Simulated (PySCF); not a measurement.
# C₄H₇Ga: core binding energies at several levels of theory, part 2 of 3

PySCF 2.14.0. Atoms count from 0.

**6. X-ray photoelectron lines: PBE, X2C**

Job settings and geometry (Å):

```
{"job": {"kind": "xps", "xc": "PBE"}, "charge": 0, "multiplicity": 1}
C     -2.602437    -0.506750     0.325953
C     -1.257500     0.007260     0.118699
C     -0.141314     0.451127    -0.060057
C      1.211053     0.929371    -0.250410
Ga     2.613243    -0.350140     0.345857
H     -3.229562    -0.361228    -0.568172
H     -2.594244    -1.584627     0.555074
H     -3.098993     0.006243     1.164991
H      1.415268     1.161886    -1.311530
H      1.388005     1.874463     0.295383
H      4.119948     0.061194     0.133794
H      2.216440    -1.717130     1.006229
```

Method: delta-SCF UKS PBE, pcX-2 on the ionised atom, pcseg-1 elsewhere, spin-free X2C.

Output:

```text
ground state, core basis on atom 0 (C), 149 functions
  cycle   1  E = -2095.78957395  |g| = 5.38e-01
  cycle   2  E = -2095.69723185  |g| = 7.54e-01
  cycle   3  E = -2095.87207257  |g| = 8.76e-02
  cycle   4  E = -2095.87435645  |g| = 3.99e-02
  cycle   5  E = -2095.87460279  |g| = 2.71e-02
  cycle   6  E = -2095.87477225  |g| = 9.20e-03
  cycle   7  E = -2095.87479370  |g| = 9.69e-04
  cycle   8  E = -2095.87479334  |g| = 2.98e-04
  E(ground) = -2095.87889342 Eh
hole in C 1s of atom 0
  cycle   1  E = -2084.65353928  |g| = 1.52e+00
  cycle   2  E = -2080.61479077  |g| = 2.94e+00
  cycle   3  E = -2084.60694055  |g| = 9.27e-01
  cycle   4  E = -2084.82358935  |g| = 8.51e-01
  cycle   5  E = -2085.18229744  |g| = 1.64e-01
  cycle   6  E = -2085.19719581  |g| = 1.01e-01
  cycle   7  E = -2085.20287155  |g| = 2.00e-02
  cycle   8  E = -2085.20304546  |g| = 7.32e-03
  cycle   9  E = -2085.20307374  |g| = 2.35e-03
  cycle  10  E = -2085.20307402  |g| = 7.87e-04
  cycle  11  E = -2085.20307325  |g| = 2.41e-04
  E(ion) = -2085.20714051 Eh   <S^2> = 0.7601   hole on atom = 1.000   binding energy = 290.393 eV
ground state, core basis on atom 1 (C), 149 functions
  cycle   1  E = -2095.87976250  |g| = 7.46e-02
  cycle   2  E = -2095.87927601  |g| = 4.82e-02
  cycle   3  E = -2095.87805168  |g| = 8.45e-02
  cycle   4  E = -2095.87981750  |g| = 1.25e-02
  cycle   5  E = -2095.87986034  |g| = 5.45e-04
  cycle   6  E = -2095.87986049  |g| = 1.18e-04
  E(ground) = -2095.88398580 Eh
hole in C 1s of atom 1
  cycle   1  E = -2084.69012962  |g| = 1.53e+00
  cycle   2  E = -2080.97597648  |g| = 2.68e+00
  cycle   3  E = -2084.86915425  |g| = 7.23e-01
  cycle   4  E = -2085.08950785  |g| = 6.14e-01
  cycle   5  E = -2085.19868084  |g| = 3.70e-01
  cycle   6  E = -2085.26382803  |g| = 6.47e-02
  cycle   7  E = -2085.26625256  |g| = 2.19e-02
  cycle   8  E = -2085.26647737  |g| = 7.63e-03
  cycle   9  E = -2085.26650695  |g| = 1.71e-03
  cycle  10  E = -2085.26651015  |g| = 7.77e-04
  cycle  11  E = -2085.26651124  |g| = 3.72e-04
  E(ion) = -2085.27064899 Eh   <S^2> = 0.7761   hole on atom = 1.000   binding energy = 288.804 eV
ground state, core basis on atom 2 (C), 149 functions
  cycle   1  E = -2095.87962469  |g| = 7.77e-02
  cycle   2  E = -2095.87759089  |g| = 9.44e-02
  cycle   3  E = -2095.87815816  |g| = 8.12e-02
  cycle   4  E = -2095.87982950  |g| = 7.78e-03
  cycle   5  E = -2095.87984753  |g| = 4.92e-04
  E(ground) = -2095.88399450 Eh
hole in C 1s of atom 2
  cycle   1  E = -2084.68732252  |g| = 1.53e+00
  cycle   2  E = -2083.02743728  |g| = 2.33e+00
  cycle   3  E = -2084.98367971  |g| = 7.51e-01
  cycle   4  E = -2085.08681987  |g| = 5.59e-01
  cycle   5  E = -2085.24032899  |g| = 1.80e-01
  cycle   6  E = -2085.25870687  |g| = 3.12e-02
  cycle   7  E = -2085.25911825  |g| = 1.40e-02
  cycle   8  E = -2085.25922079  |g| = 2.54e-03
  cycle   9  E = -2085.25922833  |g| = 1.20e-03
  cycle  10  E = -2085.25922996  |g| = 5.54e-04
  cycle  11  E = -2085.25923043  |g| = 3.04e-04
  E(ion) = -2085.26340330 Eh   <S^2> = 0.7772   hole on atom = 1.000   binding energy = 289.001 eV
ground state, core basis on atom 3 (C), 149 functions
  cycle   1  E = -2095.87613957  |g| = 7.27e-02
  cycle   2  E = -2095.87602344  |g| = 2.67e-02
  cycle   3  E = -2095.87589098  |g| = 3.52e-02
  cycle   4  E = -2095.87619220  |g| = 7.23e-03
  cycle   5  E = -2095.87620371  |g| = 7.97e-04
  cycle   6  E = -2095.87620424  |g| = 1.62e-04
  E(ground) = -2095.88033306 Eh
hole in C 1s of atom 3
  cycle   1  E = -2084.65286567  |g| = 1.53e+00
  cycle   2  E = -2083.32737846  |g| = 2.18e+00
  cycle   3  E = -2084.93078034  |g| = 7.60e-01
  cycle   4  E = -2085.00521638  |g| = 6.48e-01
  cycle   5  E = -2085.22452536  |g| = 8.88e-02
  cycle   6  E = -2085.22774724  |g| = 3.14e-02
  cycle   7  E = -2085.22833044  |g| = 5.92e-03
  cycle   8  E = -2085.22834818  |g| = 1.92e-03
  cycle   9  E = -2085.22835039  |g| = 5.13e-04
  cycle  10  E = -2085.22835123  |g| = 1.78e-04
  E(ion) = -2085.23251485 Eh   <S^2> = 0.7611   hole on atom = 1.000   binding energy = 289.742 eV
```

It took 15 s on 1 thread of Arm Neoverse V2, shared host; peak memory 0.57 GiB.

The holes in one table. −ε is the ground-state orbital energy:

```tsv
hole	stands for	environment	ΔSCF (eV)	−ε (eV)	⟨S²⟩
C1s on C0	C0	propargylic methyl carbon	290.39	269.5	0.760
C1s on C1	C1	alkyne carbon	288.80	268.6	0.776
C1s on C2	C2	alkyne carbon	289.00	268.7	0.777
C1s on C3	C3	propargylic sp3 CH2 bonded to Ga	289.74	269.5	0.761
```

**7. X-ray photoelectron lines: HF, X2C**

The job, as its differences from that of step 6:

```diff
@@ -1,2 +1,2 @@
-{"job": {"kind": "xps", "xc": "PBE"}, "charge": 0, "multiplicity": 1}
+{"job": {"kind": "xps", "xc": "HF"}, "charge": 0, "multiplicity": 1}
 C     -2.602437    -0.506750     0.325953
```

With the program's defaults for keys left out, this is: delta-SCF UKS HF, pcX-2 on the ionised atom, pcseg-1 elsewhere, spin-free X2C.

Output:

```text
ground state, core basis on atom 0 (C), 149 functions
  cycle   1  E = -2093.57625004  |g| = 3.68e-01
  cycle   2  E = -2093.63053590  |g| = 1.22e-01
  cycle   3  E = -2093.63539891  |g| = 4.68e-02
  cycle   4  E = -2093.63613250  |g| = 7.58e-03
  cycle   5  E = -2093.63615100  |g| = 4.04e-03
  cycle   6  E = -2093.63615614  |g| = 9.14e-04
  cycle   7  E = -2093.63615656  |g| = 2.58e-04
  E(ground) = -2093.63615656 Eh
hole in C 1s of atom 0
  cycle   1  E = -2082.38783505  |g| = 1.49e+00
  cycle   2  E = -2082.74478412  |g| = 7.36e-01
  cycle   3  E = -2082.92337370  |g| = 1.37e-01
  cycle   4  E = -2082.93059475  |g| = 5.73e-02
  cycle   5  E = -2082.93231158  |g| = 1.67e-02
  cycle   6  E = -2082.93278135  |g| = 9.85e-03
  cycle   7  E = -2082.93302778  |g| = 4.41e-03
  cycle   8  E = -2082.93308672  |g| = 2.63e-03
  cycle   9  E = -2082.93311294  |g| = 2.31e-03
  cycle  10  E = -2082.93314292  |g| = 2.04e-03
  cycle  11  E = -2082.93321153  |g| = 1.21e-03
  cycle  12  E = -2082.93323842  |g| = 3.73e-04
  cycle  13  E = -2082.93323946  |g| = 1.67e-04
  E(ion) = -2082.93323946 Eh   <S^2> = 0.8009   hole on atom = 1.000   binding energy = 291.241 eV
ground state, core basis on atom 1 (C), 149 functions
  cycle   1  E = -2093.64282032  |g| = 3.04e-02
  cycle   2  E = -2093.64292557  |g| = 4.63e-03
  cycle   3  E = -2093.64293077  |g| = 2.32e-03
  cycle   4  E = -2093.64293199  |g| = 5.02e-04
  cycle   5  E = -2093.64293208  |g| = 2.48e-04
  E(ground) = -2093.64293208 Eh
hole in C 1s of atom 1
  cycle   1  E = -2082.42604217  |g| = 1.50e+00
  cycle   2  E = -2082.65410075  |g| = 9.90e-01
  cycle   3  E = -2082.98048473  |g| = 2.07e-01
  cycle   4  E = -2082.99905502  |g| = 5.88e-02
  cycle   5  E = -2083.00149259  |g| = 2.64e-02
  cycle   6  E = -2083.00340601  |g| = 2.27e-02
  cycle   7  E = -2083.00622098  |g| = 1.88e-02
  cycle   8  E = -2083.00965367  |g| = 1.08e-02
  cycle   9  E = -2083.01014266  |g| = 2.21e-03
  cycle  10  E = -2083.01014181  |g| = 1.74e-03
  cycle  11  E = -2083.01015025  |g| = 6.17e-04
  cycle  12  E = -2083.01015090  |g| = 3.22e-04
  E(ion) = -2083.01015090 Eh   <S^2> = 1.0994   hole on atom = 1.000   binding energy = 289.333 eV
ground state, core basis on atom 2 (C), 149 functions
  cycle   1  E = -2093.64270548  |g| = 2.78e-02
  cycle   2  E = -2093.64277798  |g| = 1.15e-02
  cycle   3  E = -2093.64280333  |g| = 5.77e-03
  cycle   4  E = -2093.64281119  |g| = 3.45e-04
  E(ground) = -2093.64281119 Eh
hole in C 1s of atom 2
  cycle   1  E = -2082.42066401  |g| = 1.50e+00
  cycle   2  E = -2082.63753921  |g| = 9.96e-01
  cycle   3  E = -2082.96817177  |g| = 2.19e-01
  cycle   4  E = -2082.98835415  |g| = 5.96e-02
  cycle   5  E = -2082.99088054  |g| = 2.72e-02
  cycle   6  E = -2082.99280734  |g| = 2.44e-02
  cycle   7  E = -2082.99570692  |g| = 2.14e-02
  cycle   8  E = -2083.00103001  |g| = 1.32e-02
  cycle   9  E = -2083.00161528  |g| = 3.02e-03
  cycle  10  E = -2083.00164492  |g| = 1.10e-03
  cycle  11  E = -2083.00164540  |g| = 7.19e-04
  cycle  12  E = -2083.00164612  |g| = 5.69e-04
  cycle  13  E = -2083.00164761  |g| = 1.27e-04
  E(ion) = -2083.00164761 Eh   <S^2> = 1.1734   hole on atom = 1.000   binding energy = 289.561 eV
ground state, core basis on atom 3 (C), 149 functions
  cycle   1  E = -2093.63929557  |g| = 2.80e-02
  cycle   2  E = -2093.63939495  |g| = 4.93e-03
  cycle   3  E = -2093.63940191  |g| = 2.36e-03
  cycle   4  E = -2093.63940334  |g| = 5.31e-04
  cycle   5  E = -2093.63940349  |g| = 3.37e-04
  E(ground) = -2093.63940349 Eh
hole in C 1s of atom 3
  cycle   1  E = -2082.39805769  |g| = 1.50e+00
  cycle   2  E = -2082.72548143  |g| = 8.26e-01
  cycle   3  E = -2082.95819595  |g| = 1.48e-01
  cycle   4  E = -2082.96677428  |g| = 5.91e-02
  cycle   5  E = -2082.96862102  |g| = 1.69e-02
  cycle   6  E = -2082.96906987  |g| = 9.61e-03
  cycle   7  E = -2082.96929531  |g| = 4.34e-03
  cycle   8  E = -2082.96935002  |g| = 2.35e-03
  cycle   9  E = -2082.96937001  |g| = 1.97e-03
  cycle  10  E = -2082.96939080  |g| = 1.75e-03
  cycle  11  E = -2082.96942783  |g| = 1.31e-03
  cycle  12  E = -2082.96946312  |g| = 5.96e-04
  cycle  13  E = -2082.96946773  |g| = 3.15e-04
  E(ion) = -2082.96946773 Eh   <S^2> = 0.7978   hole on atom = 1.000   binding energy = 290.344 eV
```

Run time: 25 s. Hardware: 1 thread of Arm Neoverse V2, shared host; peak memory 0.57 GiB.

Binding energies by hole, beside the orbital energy of the ground state; the difference holds orbital relaxation and, for a density functional, its self-interaction error:

```tsv
hole	stands for	environment	ΔSCF (eV)	−ε (eV)	⟨S²⟩
C1s on C0	C0	propargylic methyl carbon	291.24	306.1	0.801
C1s on C1	C1	alkyne carbon	289.33 (doubtful)	305.2	1.099
C1s on C2	C2	alkyne carbon	289.56 (doubtful)	305.4	1.173
C1s on C3	C3	propargylic sp3 CH2 bonded to Ga	290.34	305.9	0.798
```

Doubtful: the ion did not converge, its hole moved, or its ⟨S²⟩ is well above 0.75.

**8. X-ray photoelectron lines: SCAN, X2C**

The job, as its differences from that of step 7:

```diff
@@ -1,2 +1,2 @@
-{"job": {"kind": "xps", "xc": "HF"}, "charge": 0, "multiplicity": 1}
+{"job": {"kind": "xps", "basis": "pcX-1"}, "charge": 0, "multiplicity": 1}
 C     -2.602437    -0.506750     0.325953
```

With the program's defaults for keys left out, this is: delta-SCF UKS SCAN, pcX-1 on the ionised atom, pcseg-1 elsewhere, spin-free X2C.

Output:

```text
ground state, core basis on atom 0 (C), 128 functions
  cycle   1  E = -2096.12334017  |g| = 4.89e-01
  cycle   2  E = -2096.08779013  |g| = 5.81e-01
  cycle   3  E = -2096.19187167  |g| = 7.21e-02
  cycle   4  E = -2096.19248226  |g| = 6.46e-02
  cycle   5  E = -2096.19355927  |g| = 1.52e-02
  cycle   6  E = -2096.19361695  |g| = 4.53e-03
  cycle   7  E = -2096.19362174  |g| = 6.82e-04
  cycle   8  E = -2096.19362109  |g| = 2.76e-04
  E(ground) = -2096.45687505 Eh
hole in C 1s of atom 0
  cycle   1  E = -2084.93687154  |g| = 1.50e+00
  cycle   2  E = -2083.88738141  |g| = 1.95e+00
  cycle   3  E = -2085.20287777  |g| = 7.15e-01
  cycle   4  E = -2085.32832472  |g| = 5.45e-01
  cycle   5  E = -2085.48694668  |g| = 5.81e-02
  cycle   6  E = -2085.48843134  |g| = 2.06e-02
  cycle   7  E = -2085.48869753  |g| = 7.20e-03
  cycle   8  E = -2085.48875201  |g| = 3.18e-03
  cycle   9  E = -2085.48877078  |g| = 2.10e-03
  cycle  10  E = -2085.48878743  |g| = 1.29e-03
  cycle  11  E = -2085.48879613  |g| = 9.19e-04
  cycle  12  E = -2085.48879949  |g| = 6.13e-04
  cycle  13  E = -2085.48879940  |g| = 2.71e-04
  E(ion) = -2085.75161096 Eh   <S^2> = 0.7710   hole on atom = 1.000   binding energy = 291.305 eV
ground state, core basis on atom 1 (C), 128 functions
  cycle   1  E = -2096.19463495  |g| = 4.51e-02
  cycle   2  E = -2096.19340303  |g| = 8.25e-02
  cycle   3  E = -2096.19493253  |g| = 2.55e-02
  cycle   4  E = -2096.19510353  |g| = 3.34e-03
  cycle   5  E = -2096.19510415  |g| = 6.39e-04
  cycle   6  E = -2096.19510447  |g| = 1.24e-04
  E(ground) = -2096.45911928 Eh
hole in C 1s of atom 1
  cycle   1  E = -2084.97223478  |g| = 1.51e+00
  cycle   2  E = -2083.00122808  |g| = 2.22e+00
  cycle   3  E = -2085.38141475  |g| = 5.16e-01
  cycle   4  E = -2085.52003914  |g| = 2.23e-01
  cycle   5  E = -2085.54242870  |g| = 1.39e-01
  cycle   6  E = -2085.55115132  |g| = 3.50e-02
  cycle   7  E = -2085.55185420  |g| = 2.24e-02
  cycle   8  E = -2085.55235266  |g| = 9.60e-03
  cycle   9  E = -2085.55261204  |g| = 5.87e-03
  cycle  10  E = -2085.55270241  |g| = 2.38e-03
  cycle  11  E = -2085.55271059  |g| = 1.08e-03
  cycle  12  E = -2085.55270948  |g| = 5.01e-04
  cycle  13  E = -2085.55271240  |g| = 1.65e-04
  E(ion) = -2085.81565495 Eh   <S^2> = 0.8271   hole on atom = 1.000   binding energy = 289.623 eV
ground state, core basis on atom 2 (C), 128 functions
  cycle   1  E = -2096.19414104  |g| = 6.43e-02
  cycle   2  E = -2096.18716010  |g| = 1.76e-01
  cycle   3  E = -2096.19510814  |g| = 9.28e-03
  cycle   4  E = -2096.19512768  |g| = 4.35e-03
  cycle   5  E = -2096.19513296  |g| = 6.17e-04
  cycle   6  E = -2096.19513255  |g| = 2.00e-04
  E(ground) = -2096.45908634 Eh
hole in C 1s of atom 2
  cycle   1  E = -2084.96882337  |g| = 1.51e+00
  cycle   2  E = -2083.80317339  |g| = 2.03e+00
  cycle   3  E = -2085.26563619  |g| = 7.55e-01
  cycle   4  E = -2085.43883595  |g| = 4.31e-01
  cycle   5  E = -2085.53454633  |g| = 1.23e-01
  cycle   6  E = -2085.54362443  |g| = 2.65e-02
  cycle   7  E = -2085.54418246  |g| = 1.11e-02
  cycle   8  E = -2085.54445715  |g| = 7.06e-03
  cycle   9  E = -2085.54464303  |g| = 4.25e-03
  cycle  10  E = -2085.54468978  |g| = 2.58e-03
  cycle  11  E = -2085.54469676  |g| = 8.61e-04
  cycle  12  E = -2085.54469834  |g| = 3.07e-04
  E(ion) = -2085.80772041 Eh   <S^2> = 0.8369   hole on atom = 1.000   binding energy = 289.838 eV
ground state, core basis on atom 3 (C), 128 functions
  cycle   1  E = -2096.19351453  |g| = 4.55e-02
  cycle   2  E = -2096.19196531  |g| = 8.88e-02
  cycle   3  E = -2096.19385674  |g| = 2.31e-02
  cycle   4  E = -2096.19399377  |g| = 4.67e-03
  cycle   5  E = -2096.19399738  |g| = 8.05e-04
  cycle   6  E = -2096.19399863  |g| = 1.57e-04
  E(ground) = -2096.45724266 Eh
hole in C 1s of atom 3
  cycle   1  E = -2084.93535472  |g| = 1.51e+00
  cycle   2  E = -2084.02947844  |g| = 1.91e+00
  cycle   3  E = -2085.28802216  |g| = 6.63e-01
  cycle   4  E = -2085.37566374  |g| = 5.06e-01
  cycle   5  E = -2085.51193321  |g| = 6.87e-02
  cycle   6  E = -2085.51387811  |g| = 2.27e-02
  cycle   7  E = -2085.51419541  |g| = 5.09e-03
  cycle   8  E = -2085.51422495  |g| = 2.65e-03
  cycle   9  E = -2085.51423492  |g| = 1.81e-03
  cycle  10  E = -2085.51424613  |g| = 1.12e-03
  cycle  11  E = -2085.51425051  |g| = 7.38e-04
  cycle  12  E = -2085.51425373  |g| = 4.35e-04
  E(ion) = -2085.77699076 Eh   <S^2> = 0.7712   hole on atom = 1.000   binding energy = 290.624 eV
```

It took 22 s on 1 thread of Arm Neoverse V2, shared host; peak memory 0.57 GiB.

The holes in one table. −ε is the ground-state orbital energy:

```tsv
hole	stands for	environment	ΔSCF (eV)	−ε (eV)	⟨S²⟩
C1s on C0	C0	propargylic methyl carbon	291.31	274.0	0.771
C1s on C1	C1	alkyne carbon	289.62	273.0	0.827
C1s on C2	C2	alkyne carbon	289.84	273.1	0.837
C1s on C3	C3	propargylic sp3 CH2 bonded to Ga	290.62	274.0	0.771
```

(Part 2 of 3 ends here.)
